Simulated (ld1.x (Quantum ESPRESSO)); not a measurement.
# Potentials for No that differ in a few settings, part 2 of 2

One potential is built and tested. Then a few of its settings are changed, to learn what that costs or gains.

ld1.x (Quantum ESPRESSO) 7.5; first potential LDA (PZ), fully relativistic. Step numbers count through all parts.

## Step 4: Does it scatter like the atom?

Taken from the files of the generation run. The phase is arctan(r·u′/u) with u = r·R, unwrapped, with energies in Ry. A pole is an energy at which the radial function vanishes at the test radius. The pseudo phase is shifted by a multiple of π to meet the all-electron one at the reference energy. Levels narrower than the energy grid can be missing from the poles. Left out: p1/2, p3/2, where the overlap operator is not positive , so their phases aren't trusted. The last column is the largest difference on the grid between −1 and +1 Ry.

| channel | radius (bohr) | reference (Ry) | poles AE | poles PS | window around the reference with phases within 0.05 rad (Ry) | largest difference near zero (rad) |
| --- | --- | --- | --- | --- | --- | --- |
| s | 2.73 | -0.97 | -5.47, 1.90 | -5.47, 1.88, 4.71 | below 3.6 | 0.000 |
| d3/2 | 2.73 | -0.75 | 0.35 | 0.35 | below 2.8 | 0.000 |
| d5/2 | 2.73 | -0.69 | 0.56 | 0.56 | below 3.0 | 0.000 |
| f5/2 | 2.73 | -1.33 | -1.28, 3.86 | -1.28, 3.86 | the whole range | 0.000 |
| f7/2 | 2.73 | -1.16 | -1.09, 3.95 | -1.09, 3.95 | the whole range | 0.000 |

Phases (rad) along the scan:

```csv
E (Ry),s AE,s PS,d3/2 AE,d3/2 PS
-8.00,1.421,1.422,1.433,1.433
-7.52,1.415,1.415,1.428,1.428
-7.04,1.406,1.406,1.423,1.422
-6.56,1.394,1.394,1.416,1.416
-6.08,1.374,1.374,1.409,1.409
-5.60,1.158,1.158,1.401,1.400
-5.12,-1.735,-1.735,1.391,1.391
-4.64,-1.766,-1.765,1.379,1.379
-4.16,-1.789,-1.789,1.364,1.364
-3.68,-1.815,-1.815,1.346,1.345
-3.20,-1.849,-1.849,1.321,1.321
-2.72,-1.897,-1.897,1.285,1.285
-2.24,-1.972,-1.972,1.228,1.228
-1.76,-2.111,-2.111,1.119,1.118
-1.28,-2.435,-2.435,0.813,0.813
-0.80,-3.291,-3.291,-0.465,-0.465
-0.32,-4.112,-4.112,-1.312,-1.312
0.16,-4.421,-4.421,-1.524,-1.524
0.64,-4.557,-4.557,-1.626,-1.626
1.12,-4.634,-4.635,-1.701,-1.701
1.60,-4.686,-4.688,-1.777,-1.778
2.08,-4.726,-4.729,-1.879,-1.883
2.56,-4.761,-4.767,-2.064,-2.084
3.04,-4.794,-4.807,-2.550,-2.659
3.52,-4.829,-4.867,-3.641,-3.822
4.00,-4.870,-5.064,-4.228,-4.315
4.48,-4.926,-7.713,-4.436,-4.491
4.96,-5.013,-7.917,-4.535,-4.580
```

## Step 5: Plane-wave convergence, by spherical Bessel functions

This step uses the generator's waves and projectors in a separate script. Basis: spherical Bessel functions vanishing at 20 bohr, q² up to the cutoff; potential fixed at the reference.

Even at 400 Ry an occupied level stays 49 mRy from its reference, so no cutoffs are read; the levels have long settled, so the basis size isn't the cause: the level found isn't the valence state, or the test fails for this file. The overlap operator is not positive in p1/2, p3/2 (lowest eigenvalue -0.155), so the test is not defined there. The ghost test is not conclusive.

## Step 6: Variant: type TM; waves now 6s (bound): rc 2.30 bohr; 6p (bound): rc 2.55 bohr; 5f (bound): rc …

In full, the change is: type TM; waves now 6s (bound): rc 2.30 bohr; 6p (bound): rc 2.55 bohr; 5f (bound): rc 1.10 bohr; 6d (bound, empty): rc 2.50 bohr; local potential the d channel.

File No.in:

```
 &input
   title='No', zed=102., rel=2, dft='PZ', iswitch=3,
   config='[Rn] 5f14 6d0 7s0.5 7p0', rel_dist='average',
   nld=7, rlderiv=2.75, eminld=-8.0, emaxld=5.0, deld=0.04
 /
 &inputp
   pseudotype=2, tm=.true., lloc=2,
   nlcc=.false.,
   file_pseudopw='No.UPF', file_wfcaegen='ae.wfc', file_wfcncgen='nc.wfc', file_beta='beta', file_chi='chi'
 /
4
6S  1  0   2.00   0.00  2.30  2.30  0.0
6P  2  1   6.00   0.00  2.55  2.55  0.0
5F  4  3  14.00   0.00  1.10  1.10  0.0
6D  3  2   0.00   0.00  2.50  2.50  0.0
 &test
   configts(1)='5f14 6s2 6p6 6d0 7s0.5 7p0'
 /
```

Run with:

```console
$ ld1.x < No.in > No.out
```

What the program wrote to No.out (without the banner and most projector matrices):

```text
     Program LD1 v.7.5
     [... all-electron run as in step 2 ...]


     --------------------- Generating NC pseudopotential ---------------------

      Generating local pot.: lloc=2, j= 1.50, matching radius rcloc =   2.5000

      Generating local pot.: lloc=2, j= 2.50, matching radius rcloc =   2.5000

     Fully relativistic calculation: |psi|^2

     Wfc 6S LC norm =  0.99956173 SC norm =  0.00043824 missing  0.00000003

     Wfc 6P LC norm =  0.99965177 SC norm =  0.00034817 missing  0.00000006

     Wfc 6P LC norm =  0.99977100 SC norm =  0.00022828 missing  0.00000072

     Wfc 5F LC norm =  0.99941573 SC norm =  0.00058427 missing  0.00000000

     Wfc 5F LC norm =  0.99945142 SC norm =  0.00054823 missing  0.00000035

      Wfc   6S  rcut= 2.282  Using Troullier-Martins method

      Wfc   6P  rcut= 2.522  Using Troullier-Martins method

      Wfc   6P  rcut= 2.522  Using Troullier-Martins method

      Wfc   5F  rcut= 1.105  Using Troullier-Martins method

      Wfc   5F  rcut= 1.105  Using Troullier-Martins method

     ------------------- End of pseudopotential generation -------------------

     [... all-electron run as in step 2 ...]


     Computing logarithmic derivative in   2.73545

       Warning: n=4, l=3 expected 0 nodes, found 1
       Setting wfc to zero for this iteration
       (This warning will only be printed once per wavefunction)

       Warning: n=1, l=0 expected 0 nodes, found 1
       Setting wfc to zero for this iteration
       (This warning will only be printed once per wavefunction)

       Warning: n=2, l=1 expected 0 nodes, found 1
       Setting wfc to zero for this iteration
       (This warning will only be printed once per wavefunction)

     Computing logarithmic derivative in   2.73545
     Computing the partial wave expansion
     R is outside the sphere for l=    0 j= 0.50
     R is outside the sphere for l=    1 j= 0.50
     R is outside the sphere for l=    1 j= 1.50
       no projector for channel:   2
       no projector for channel:   2
     R is outside the sphere for l=    3 j= 2.50
     R is outside the sphere for l=    3 j= 3.50

     ---------------------- Testing the pseudopotential ----------------------

     No
     dirac relativistic calculation

     atomic number is102.00   valence charge is 24.00
     dft =PZ   lsd =0 sic =0 latt =0  beta=0.20 tr2=1.0E-14
     mesh =1299 r(mesh) =  99.48702 xmin = -7.00 dx = 0.01250

     n l  j  nl             e AE (Ry)       e PS (Ry)    De AE-PS (Ry)
     4 3 2.5 5F   1( 6.00)       -1.33201       -1.33179       -0.00022
     4 3 3.5 5F   1( 8.00)       -1.15974       -1.15980        0.00006
     1 0 0.5 6S   1( 2.00)       -5.51121       -5.51121       -0.00000
     2 1 0.5 6P   1( 2.00)       -3.67742       -3.67742       -0.00000
     2 1 1.5 6P   1( 4.00)       -2.45191       -2.45191        0.00000
     3 2 1.5 6D   1( 0.00)       -0.74676       -0.71231       -0.03445  !
     3 2 2.5 6D   1( 0.00)       -0.69216       -0.71231        0.02014  !
     2 0 0.5 7S   1( 0.50)       -0.97290       -1.08660        0.11370  !
     3 1 0.5 7P   1( 0.00)       -0.66123       -0.66840        0.00717  !
     3 1 1.5 7P   1( 0.00)       -0.54197       -0.55143        0.00946  !

     eps = 8.7E-15  iter = 15

     Etot =  -73587.352305 Ry,  -36793.676153 Ha,-1001206.933202 eV
     Etotps =  -412.391470 Ry,    -206.195735 Ha,   -5610.871789 eV

     Ekin =     304.922910 Ry,     152.461455 Ha,    4148.687539 eV
     Encl =    -826.525523 Ry,    -413.262761 Ha,  -11245.452622 eV
     Ehrt =     377.608409 Ry,     188.804204 Ha,    5137.624129 eV
     Ecxc =     -35.632635 Ry,     -17.816318 Ha,    -484.806698 eV
     Epseu=    -232.764631 Ry,    -116.382315 Ha,   -3166.924137 eV

     ---------------------- End of pseudopotential test ----------------------
```

It took 2.6 s on 1 thread, shared host. This counts the later configuration tests of the new file too.

The test run was repeated on this file; only its results are given.

1 test gave no usable energy difference (5f14 6s2 6p6 6d0 7s0 7p0).

Energies count from the reference configuration 5f14 6s2 6p6 6d0 7s0.5 7p0; the error is all-electron less pseudo.

```tsv
valence configuration	charge	ΔE all-electron (eV)	error AE − PS (meV)
5f14 6s2 6p6 6d0 7s2 7p0	0	-13.034	+1568
5f14 6s2 6p6 6d0 7s1 7p0	+1	-5.841	+680
5f14 6s2 6p6 6d0 7s0 7p2	0	-5.431	-385
5f14 6s2 6p6 6d0 7s0 7p1	+1	-1.079	-589
5f13 6s2 6p6 6d1 7s1 7p0	+1	2.361	+849
5f13 6s2 6p6 6d0 7s0 7p0	+3	35.996	-1351
```

Compared with the first run, the largest error in the tests that it solved is +1568 meV (5f14 6s2 6p6 6d0 7s2 7p0) and the phase difference near zero goes from 0.00 to 0.70 rad.

## Step 7: Comparison

This closing draws on all 2 parts.

No cutoffs could be read for these potentials. Test errors are all-electron less pseudo. The phase difference is the largest within 1 Ry of zero, over the channels with partial waves. A dash means not determined.

```csv
change,outcome,bound ghosts,largest test error (meV),phase difference near zero (rad),lowest overlap eigenvalue (Bessel basis)
first potential,"generated, overlap not positive",not determined,+0.4 (4 tests unsolved),0.000,-0.155
"type TM; waves now 6s (bound): rc 2.30 bohr; 6p (bound): rc 2.55 bohr; 5f (bound): rc 1.10 bohr; 6d (bound, empty): rc 2.50 bohr; local potential the d channel",generated,not determined,+1568 (1 test unsolved),0.701,–
```

What this shows: 

The first potential by itself. The overlap operator is not positive definite in p1/2, p3/2, so a plane-wave run would break down once the basis is large enough. The worst unpolarised test, 5f14 6s2 6p6 6d0 7s2 7p0, is off by 0.4 meV on 13.0 eV; by total energies transferability rates as very good where solved. The test run broke off, so later configurations gave nothing; the verdict rests on few tests.
